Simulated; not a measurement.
# GaNi2: the cost of one run

Method: DFT PBEsol, scalar-relativistic, plane waves, PAW.

1 further run of the same task is left out (set aside as unsound or not needed). Runs told in other sessions of the task aren't counted.

## Step 1: The system as given

The structure is orthorhombic, space group Pnnm (No. 58). The conventional cell has a = 4.701 Å, b = 5.081 Å, c = 3.117 Å, α = 90.00°, β = 90.00°, γ = 90.00°. Around B (site symmetry 2/m) lie 6 Pd at 2.10 to 2.12 Å. Pd (site symmetry m) is surrounded by 3 B at 2.10 to 2.12 Å.

Coordinates:

```cif
data_structure
_symmetry_space_group_name_H-M 'Pnnm'
_symmetry_Int_Tables_number 58
_cell_length_a 4.7010
_cell_length_b 5.0815
_cell_length_c 3.1168
_cell_angle_alpha 90.000
_cell_angle_beta 90.000
_cell_angle_gamma 90.000
_cell_volume 74.45
loop_
_atom_site_label
_atom_site_type_symbol
_atom_site_symmetry_multiplicity
_atom_site_Wyckoff_symbol
_atom_site_fract_x
_atom_site_fract_y
_atom_site_fract_z
_atom_site_occupancy
B1 B 2 a 0.00000 0.00000 0.00000 1
Pd1 Pd 4 g 0.25272 0.34459 0.00000 1
```

It is the result of an earlier relaxation at this level (volume 12.41 Å³/atom; gap on the mesh: none (metal)).

## Step 2: B → Ga, Pd → Ni: the starting cell

GaNi2 starts from the relaxed positions of BPd2, with all lengths scaled by 1.015, a guess from tabulated radii. Atoms that may carry a moment start with parallel spins.

## Step 3: Probe: one point at the start (GaNi2)

File input.yaml:

```yaml
crystal:
  lattice:
    - [4.769687741, 0.0, 0.0]
    - [0.0, 5.1557708663, 0.0]
    - [0.0, 0.0, 3.1623674533]
  atoms:
    - { symbol: Ga, position: [0.0, 0.0, 0.0] }
    - { symbol: Ga, position: [0.5, 0.5, 0.5] }
    - { symbol: Ni, position: [0.2527230724, 0.3445926508, 0.0], spin: 2.0 }
    - { symbol: Ni, position: [0.7472769276, 0.6554073492, 0.0], spin: 2.0 }
    - { symbol: Ni, position: [0.7527230724, 0.1554073492, 0.5], spin: 2.0 }
    - { symbol: Ni, position: [0.2472769276, 0.8445926508, 0.5], spin: 2.0 }
basis:
  ecutwfc: 420
kpoints:
  mp_grid: { grid: [4, 4, 6] }
hamiltonian:
  xc: pbesol
scf:
  occupations: { method: gaussian, width: 0.1 }
  lower_state_search: "off"
output:
  forces: true
  stress: true
  eigenvalues: true
  populations: true
magnetization:
  spin_polarized: true
```

The run is started by

```
$ dft run input.yaml --threads 1 --pin off --max-ram 2560MiB --backend cpu --events-out ev --progress --plain --runs-dir out
```

Q: Estimate wall time and peak memory on 1 thread of Intel Xeon Platinum 8259CL at 2.50GHz (Skylake/Cascade Lake), shared host.

About 30 s, with a peak of 0.59 GiB.
